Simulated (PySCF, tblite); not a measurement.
**C5H10BrNSi: geometry, infrared bands and NMR shifts**

Aim: predict the infrared bands and NMR shifts of C5H10BrNSi (`C=N[Si@@H](Br)C(=C)CC`).

Computed with tblite 0.8.0 and PySCF 2.14.0, with density-fitted response routines of our own, on a single molecule in the gas phase. Atoms count from 0, in the outputs and in this text.

## (1) The starting structure

18 atoms, charge 0, multiplicity 1; geometry from: force field or distance geometry start.

Bonds of the start (Å): C0–N1 1.30, N1–Si2 1.74, Si2–Br3 2.20, Si2–C4 1.88, C4–C5 1.35, C4–C6 1.51, C6–C7 1.52, C0–H8 1.11, C0–H9 1.09, Si2–H10 1.48, C5–H11 1.08, C5–H12 1.09, C6–H13 1.09, C6–H14 1.10, C7–H15 1.09, C7–H16 1.10, C7–H17 1.10.

## (2) Relaxing the molecule with GFN2-xTB

The job: settings as JSON, then the geometry in Å.

```
{"job": {"kind": "relax", "xc": "GFN2-xTB", "basis": "xTB"}, "charge": 0, "multiplicity": 1}
C      3.486700    -0.083600    -0.536200
N      2.344300     0.538000    -0.609700
Si     1.113400    -0.032100     0.482400
Br     1.563300     0.703100     2.507100
C     -0.554600     0.656800    -0.027700
C     -0.679800     1.792300    -0.754500
C     -1.774500    -0.094400     0.437800
C     -2.138200    -1.258800    -0.464400
H      3.716400    -0.927100     0.143100
H      4.295100     0.238300    -1.194000
H      1.097100    -1.512300     0.463900
H     -1.651100     2.186100    -1.027500
H      0.186700     2.359100    -1.081300
H     -2.630700     0.583500     0.486400
H     -1.639800    -0.450600     1.470100
H     -1.359300    -2.021900    -0.480500
H     -2.322300    -0.920400    -1.491100
H     -3.061300    -1.749700    -0.109000
```

Command:

```console
$ OMP_NUM_THREADS=1 python probes_run.py task.json out
```

The driver reads the jobs from task.json and runs them one after another.

What it wrote:

```text
step      E/eV     max force
  0    -667.36317    3.459
  1    -667.45088    3.171
  2    -667.52253    0.600
  3    -667.53747    0.352
  4    -667.55038    0.360
  5    -667.55719    0.328
  6    -667.56969    0.268
  7    -667.57855    0.258
  8    -667.58678    0.277
  9    -667.59652    0.245
 10    -667.60562    0.242
 11    -667.61249    0.205
 12    -667.61826    0.209
 13    -667.62457    0.254
 14    -667.63044    0.261
 15    -667.63510    0.193
 16    -667.63873    0.167
 17    -667.64158    0.158
 18    -667.64445    0.155
 19    -667.64804    0.173
 20    -667.65174    0.155
 21    -667.65478    0.115
 22    -667.65710    0.116
 23    -667.65925    0.138
 24    -667.66137    0.124
 25    -667.66314    0.112
 26    -667.66464    0.087
 27    -667.66647    0.111
 28    -667.66919    0.124
 29    -667.67305    0.158
 30    -667.67791    0.186
 31    -667.68299    0.191
 32    -667.68808    0.245
 33    -667.69012    0.321
 34    -667.69597    0.170
 35    -667.69880    0.109
 36    -667.70287    0.138
 37    -667.70452    0.129
 38    -667.70726    0.143
 39    -667.70901    0.095
 40    -667.71074    0.095
 41    -667.71196    0.095
 42    -667.71307    0.085
 43    -667.71394    0.079
 44    -667.71480    0.091
 45    -667.71583    0.089
 46    -667.71699    0.110
 47    -667.71833    0.099
 48    -667.71924    0.075
 49    -667.72014    0.062
 50    -667.72086    0.053
 51    -667.72146    0.060
 52    -667.72192    0.057
 53    -667.72242    0.060
 54    -667.72299    0.063
 55    -667.72395    0.071
 56    -667.72495    0.079
 57    -667.72621    0.085
 58    -667.72723    0.089
 59    -667.72802    0.089
 60    -667.72866    0.073
 61    -667.72933    0.066
 62    -667.72992    0.068
 63    -667.73021    0.102
 64    -667.73061    0.046
 65    -667.73081    0.031
 66    -667.73101    0.020
 67    -667.73109    0.023
 68    -667.73123    0.032
 69    -667.73137    0.029
 70    -667.73158    0.030
 71    -667.73179    0.036
 72    -667.73197    0.030
 73    -667.73211    0.031
 74    -667.73221    0.024
 75    -667.73226    0.013
 76    -667.73229    0.013
 77    -667.73232    0.013
 78    -667.73234    0.012
 79    -667.73237    0.012
 80    -667.73241    0.013
 81    -667.73244    0.020
 82    -667.73250    0.023
 83    -667.73257    0.024
 84    -667.73266    0.022
 85    -667.73275    0.019
 86    -667.73285    0.023
 87    -667.73296    0.029
 88    -667.73308    0.031
 89    -667.73319    0.025
 90    -667.73328    0.027
 91    -667.73338    0.031
 92    -667.73349    0.031
 93    -667.73358    0.021
 94    -667.73364    0.019
 95    -667.73370    0.021
 96    -667.73377    0.020
 97    -667.73386    0.022
 98    -667.73396    0.020
 99    -667.73402    0.016
100    -667.73406    0.018
101    -667.73413    0.022
102    -667.73426    0.026
103    -667.73443    0.030
104    -667.73459    0.028
105    -667.73469    0.019
106    -667.73476    0.020
107    -667.73483    0.020
108    -667.73490    0.021
109    -667.73498    0.019
110    -667.73506    0.022
111    -667.73514    0.028
112    -667.73523    0.030
113    -667.73533    0.028
114    -667.73542    0.023
115    -667.73549    0.020
116    -667.73556    0.021
117    -667.73561    0.019
118    -667.73564    0.015
119    -667.73567    0.014
120    -667.73571    0.017
121    -667.73575    0.016
122    -667.73578    0.012
123    -667.73581    0.010
124    -667.73584    0.012
125    -667.73587    0.013
126    -667.73591    0.012
127    -667.73594    0.013
128    -667.73596    0.012
129    -667.73598    0.010
130    -667.73601    0.010
131    -667.73605    0.013
132    -667.73608    0.015
133    -667.73612    0.018
134    -667.73618    0.019
135    -667.73627    0.027
136    -667.73640    0.031
137    -667.73655    0.035
138    -667.73668    0.031
139    -667.73681    0.032
140    -667.73692    0.022
141    -667.73702    0.022
142    -667.73711    0.019
143    -667.73720    0.020
144    -667.73731    0.024
145    -667.73743    0.028
146    -667.73758    0.033
147    -667.73755    0.063
148    -667.73787    0.035
149    -667.73803    0.025
150    -667.73843    0.051
151    -667.73869    0.048
152    -667.73898    0.053
153    -667.73934    0.132
154    -667.74083    0.094
155    -667.74179    0.059
156    -667.73973    0.247
157    -667.74304    0.049
158    -667.74368    0.048
159    -667.74214    0.314
160    -667.74508    0.071
161    -667.74539    0.042
162    -667.74593    0.039
163    -667.74638    0.059
164    -667.74687    0.051
165    -667.74789    0.047
166    -667.74818    0.043
167    -667.74844    0.067
168    -667.74869    0.034
169    -667.74906    0.042
170    -667.74929    0.038
171    -667.74955    0.051
172    -667.74992    0.034
173    -667.75032    0.034
174    -667.75055    0.042
175    -667.75097    0.049
176    -667.75166    0.068
177    -667.75234    0.087
178    -667.75277    0.089
179    -667.75321    0.116
180    -667.75399    0.075
181    -667.75463    0.045
182    -667.75548    0.060
183    -667.75597    0.088
184    -667.75647    0.082
185    -667.75708    0.076
186    -667.75737    0.036
187    -667.75763    0.029
188    -667.75794    0.041
189    -667.75821    0.051
190    -667.75846    0.040
191    -667.75863    0.042
192    -667.75877    0.030
193    -667.75892    0.028
194    -667.75906    0.029
195    -667.75916    0.028
196    -667.75924    0.018
197    -667.75929    0.016
198    -667.75935    0.015
199    -667.75940    0.014
200    -667.75943    0.013
201    -667.75945    0.011
202    -667.75947    0.009
```

Along the way: (not every step is listed)

```
step  energy from step 0 (eV)  largest force (eV/Å)
   0                   0.0000                3.4589
   1                  -0.0877                3.1713
   2                  -0.1594                0.6002
   3                  -0.1743                0.3516
   4                  -0.1872                0.3602
   5                  -0.1940                0.3278
   6                  -0.2065                0.2679
   7                  -0.2154                0.2583
   8                  -0.2236                0.2774
  26                  -0.3015                0.0875
  44                  -0.3516                0.0912
  62                  -0.3668                0.0684
  80                  -0.3692                0.0134
  98                  -0.3708                0.0203
 116                  -0.3724                0.0214
 134                  -0.3730                0.0186
 152                  -0.3758                0.0531
 170                  -0.3861                0.0382
 188                  -0.3948                0.0414
 197                  -0.3961                0.0161
 198                  -0.3962                0.0146
 199                  -0.3962                0.0143
 200                  -0.3963                0.0131
 201                  -0.3963                0.0107
 202                  -0.3963                0.0086
```

Distances of close pairs at the start and the end, largest changes first:

```
   bond  before (Å)  after (Å)  change (Å)
  C0–N1       1.303      1.246      -0.057
  C4–C5       1.354      1.326      -0.028
 N1–Si2       1.741      1.715      -0.026
Si2–Br3       2.201      2.225      +0.024
Si2–H10       1.480      1.462      -0.018
 C7–H17       1.104      1.087      -0.017
  C0–H8       1.107      1.093      -0.014
  C6–C7       1.517      1.527      +0.010
```

The next job starts from the end point, and lists it.

## (3) Infrared spectrum with GFN2-xTB

The job: settings as JSON, then the geometry in Å.

```
{"job": {"kind": "ir", "xc": "GFN2-xTB", "basis": "xTB"}, "charge": 0, "multiplicity": 1}
C      3.446742     0.548712    -0.410418
N      2.383828     0.529447     0.239418
Si     1.025568    -0.514717     0.318848
Br     0.866011    -0.874685     2.508654
C     -0.455183     0.488509    -0.264701
C     -0.324887     1.388024    -1.230359
C     -1.783449     0.211305     0.375277
C     -2.259033    -1.212796     0.095211
H      3.748657    -0.213531    -1.133737
H      4.141747     1.370710    -0.263112
H      1.108716    -1.848503    -0.273962
H     -1.162649     1.968699    -1.586345
H      0.623541     1.595482    -1.698990
H     -2.523598     0.922367     0.000342
H     -1.701330     0.349403     1.457018
H     -1.591684    -1.941755     0.549616
H     -2.298724    -1.397503    -0.976885
H     -3.253035    -1.362850     0.509186
```

What it wrote:

```text
mode    cm-1     km/mol
  1      27.6      1.24
  2      59.6      2.25
  3      67.9      0.91
  4     102.3      3.73
  5     124.6      3.90
  6     172.7     18.59
  7     198.8      2.99
  8     210.5      2.44
  9     256.9     14.52
 10     299.0      1.05
 11     387.0     14.40
 12     411.5      6.04
 13     485.7     35.50
 14     500.4     25.31
 15     633.1     34.80
 16     666.1    129.78
 17     691.5    187.19
 18     707.9    167.53
 19     793.4    125.89
 20     832.8      7.81
 21     914.4     24.87
 22     924.5      9.92
 23    1000.9      9.51
 24    1031.7      1.28
 25    1082.4      5.21
 26    1087.7      2.69
 27    1141.6     15.40
 28    1218.6      5.42
 29    1255.1      0.50
 30    1319.6      1.53
 31    1413.7      5.07
 32    1427.9      0.48
 33    1449.2      0.87
 34    1488.6      5.87
 35    1500.7      1.01
 36    1503.1      1.71
 37    1679.8      5.94
 38    1775.5    116.05
 39    2254.4    257.02
 40    2884.8     80.81
 41    2957.4     38.38
 42    2972.7     31.38
 43    2987.8     31.80
 44    3024.6     36.85
 45    3032.6     51.91
 46    3042.4     22.11
 47    3074.3     40.99
 48    3100.6     40.82
```

Which atoms move in the most intense modes:

```
cm⁻¹  km/mol                                   atoms
 666   129.8                                H10 72 %
 692   187.2  H10 28 %, H12 18 %, Si2 15 %, H11 15 %
 708   167.5            H10 38 %, H12 27 %, H11 22 %
 793   125.9              Si2 46 %, N1 30 %, C0 13 %
1776   116.0                        N1 50 %, C0 48 %
2254   257.0                                H10 97 %
2885    80.8                                 H8 92 %
3033    51.9                                H15 80 %
```

## (4) Nuclear shieldings: PBE0/pcSseg-1

Same as in step 3 but for these lines:

```diff
@@ -1,2 +1,2 @@
-{"job": {"kind": "ir", "xc": "GFN2-xTB", "basis": "xTB"}, "charge": 0, "multiplicity": 1}
+{"job": {"kind": "nmr", "xc": "PBE0", "basis": "pcSseg-1"}, "charge": 0, "multiplicity": 1}
 C      3.446742     0.548712    -0.410418
```

Level: GIAO PBE0/pcSseg-1 NMR shielding, non-relativistic, gas phase.

What it wrote:

```text
coarse grid: 69488 points
cycle   1  E = -3113.8555999808  dE = -3.473e-01  |g| = 8.386e-01  |ddm| = 3.931e+00
cycle   2  E = -3113.7949751331  dE =  6.062e-02  |g| = 8.036e-01  |ddm| = 1.143e+00
cycle   3  E = -3113.9069173901  dE = -1.119e-01  |g| = 3.335e-01  |ddm| = 9.013e-01
cycle   4  E = -3113.9293718020  dE = -2.245e-02  |g| = 7.474e-02  |ddm| = 2.631e-01
cycle   5  E = -3113.9306461706  dE = -1.274e-03  |g| = 1.560e-02  |ddm| = 7.618e-02
cycle   6  E = -3113.9306996079  dE = -5.344e-05  |g| = 4.094e-03  |ddm| = 1.614e-02
cycle   7  E = -3113.9307023091  dE = -2.701e-06  |g| = 2.141e-03  |ddm| = 4.929e-03
final grid: 145752 points
cycle   8  E = -3113.9307880135  dE =  2.529e-06  |g| = 3.833e-03  |ddm| = 5.534e-03
cycle   9  E = -3113.9307790432  dE =  8.970e-06  |g| = 7.046e-03  |ddm| = 9.009e-03
cycle  10  E = -3113.9307917739  dE = -1.273e-05  |g| = 1.893e-04  |ddm| = 5.874e-03
cycle  11  E = -3113.9307917827  dE = -8.746e-09  |g| = 3.033e-05  |ddm| = 1.823e-04
cycle  12  E = -3113.9307917828  dE = -1.437e-10  |g| = 1.473e-05  |ddm| = 2.905e-05
converged SCF energy = -3113.9307917828

GIAO shielding tensors (ppm)
atom      isotropic    diamagn.    paramagn.     s11        s22        s33       span
  0 C       13.629     251.151    -237.522    -77.319    -11.779    129.984    207.304
  1 N     -156.846     332.104    -488.949   -553.311   -178.940    261.713    815.023
  2 Si     361.191     881.331    -520.140    312.776    355.149    415.648    102.872
  3 Br    2631.289    3126.519    -495.231   2372.318   2659.417   2862.131    489.813
  4 C       29.913     265.779    -235.866    -84.177     11.585    162.331    246.508
  5 C       53.567     253.878    -200.311    -60.425     66.960    154.166    214.591
  6 C      149.993     245.789     -95.797    135.846    144.169    169.962     34.116
  7 C      169.394     248.191     -78.797    157.569    166.154    184.459     26.890
  8 H       22.889      29.113      -6.224     20.386     21.740     26.542      6.155
  9 H       22.958      27.344      -4.385     21.597     22.456     24.822      3.224
 10 H       25.533      30.115      -4.582     22.364     23.278     30.957      8.593
 11 H       25.562      31.806      -6.245     22.161     24.752     29.772      7.610
 12 H       26.496      33.154      -6.658     23.392     24.586     31.509      8.117
 13 H       29.523      31.568      -2.045     25.199     28.493     34.875      9.676
 14 H       28.547      30.978      -2.431     24.251     29.434     31.956      7.705
 15 H       30.331      30.664      -0.333     25.038     31.610     34.344      9.306
 16 H       30.939      30.245       0.695     27.276     28.737     36.806      9.530
 17 H       30.433      28.008       2.425     26.385     26.985     37.930     11.544
```

Run time: 52 s. Hardware: 1 thread of Arm Neoverse V2, shared host; peak memory 1.1 GiB.

The references, computed at this level on geometries of the same kind, shield at (ppm): 1H TMS 31.72, 13C TMS 186.9, 29Si TMS 349.2, 15N NH3 267.7, 79Br HBr 2622. Their shielding less the atom's gives the shift. The references are single molecules in the gas phase, so shifts against H2O, NH3, PH3, H3PO4 or CFCl3 are not on the usual liquid scales and can be off by tens of ppm. Atoms listed in one row are averaged.

```
        atoms                               environment  σ (ppm)  δ (ppm)  δ scaled to CDCl3
           C0                                C=N carbon     13.6    173.3              167.2
           C4           fully substituted alkene carbon     29.9    157.0              151.3
           C5                      terminal =CH2 carbon     53.6    133.4              128.2
           C6                           allylic sp3 CH2    150.0     36.9               34.1
           C7                             methyl carbon    169.4     17.5               15.2
           H8                  hydrogen on a C=N carbon    22.89     8.83               8.43
           H9                  hydrogen on a C=N carbon    22.96     8.76               8.36
          H10  hydrogen on a silicon bonded to C, Br, N    25.53     6.18                  –
          H11        hydrogen on a terminal =CH2 carbon    25.56     6.16               5.91
          H12        hydrogen on a terminal =CH2 carbon    26.50     5.22               5.03
          H14            hydrogen on an allylic sp3 CH2    28.55     3.17               3.09
          H13            hydrogen on an allylic sp3 CH2    29.52     2.19               2.17
H15, H16, H17               hydrogen on a methyl carbon    30.57     1.15               1.19
           N1                            imine nitrogen   -156.8    424.6                  –
          Si2             silicon bonded to C, Br, N, H    361.2    -12.0                  –
          Br3                      bromine bonded to Si     2631       -9                  –
```

The scaled column applies a straight-line fit of computed shieldings to shifts measured in CDCl3, with any fitted terms for Cl, Br or S neighbours (root-mean-square error 0.16 ppm for H, 1.9 ppm for C).

Charges from the same density, by scheme (e):

```
atoms  Mulliken    IAO  Hirshfeld  ESP fit
   C0      0.07  -0.06       0.04     0.29
   N1     -0.54  -0.52      -0.23    -0.55
  Si2      0.98   0.96       0.37     0.43
  Br3     -0.38  -0.27      -0.11    -0.15
   C4     -0.56  -0.26      -0.08    -0.05
   C5     -0.08  -0.29      -0.09    -0.41
   C6     -0.16  -0.25      -0.07    -0.01
   C7     -0.30  -0.41      -0.12    -0.14
```

Mayer bond orders: C0–N1 1.94, N1–Si2 1.01, Si2–Br3 0.89, Si2–C4 0.83, C4–C5 1.99, C4–C6 1.02, C6–C7 1.04.

## (5) Outcome

| quantity | value |
| --- | --- |
| strongest single infrared mode (GFN2-xTB) | 2254 cm⁻¹, 257 km/mol |
| zero-point energy (GFN2-xTB) | 86.0 kcal/mol |
| 13C shifts against TMS (PBE0/pcSseg-1) | 173.3, 157.0, 133.4, 36.9, 17.5 ppm |
| 1H shifts against TMS (PBE0/pcSseg-1, means over atoms taken as alike) | 8.83, 8.76, 6.18, 6.16, 5.22, 3.17, 2.19, 1.15 ppm |
| 15N shifts against NH3 (PBE0/pcSseg-1) | 424.6 ppm |
| 29Si shifts against TMS (PBE0/pcSseg-1) | -12.0 ppm |
| 79Br shifts against HBr (PBE0/pcSseg-1) | -9 ppm |

What this shows: Relaxing lowered the energy by 0.396 eV in 202 steps; the close pair that moved most is C0–N1, from 1.303 to 1.246 Å. No mode is imaginary among the 48: a minimum at this level. The strongest single mode, at 2254 cm⁻¹, moves mainly H10. Unscaled tight-binding wavenumbers are off by several per cent, some by more. Its intensities can rank the bands wrongly. At PBE0/pcSseg-1: The widest tensor belongs to N1: span 815 ppm, with a paramagnetic part of -489 ppm. Spin-orbit coupling is left out, which matters for shieldings and couplings at and beside the heavy atoms.
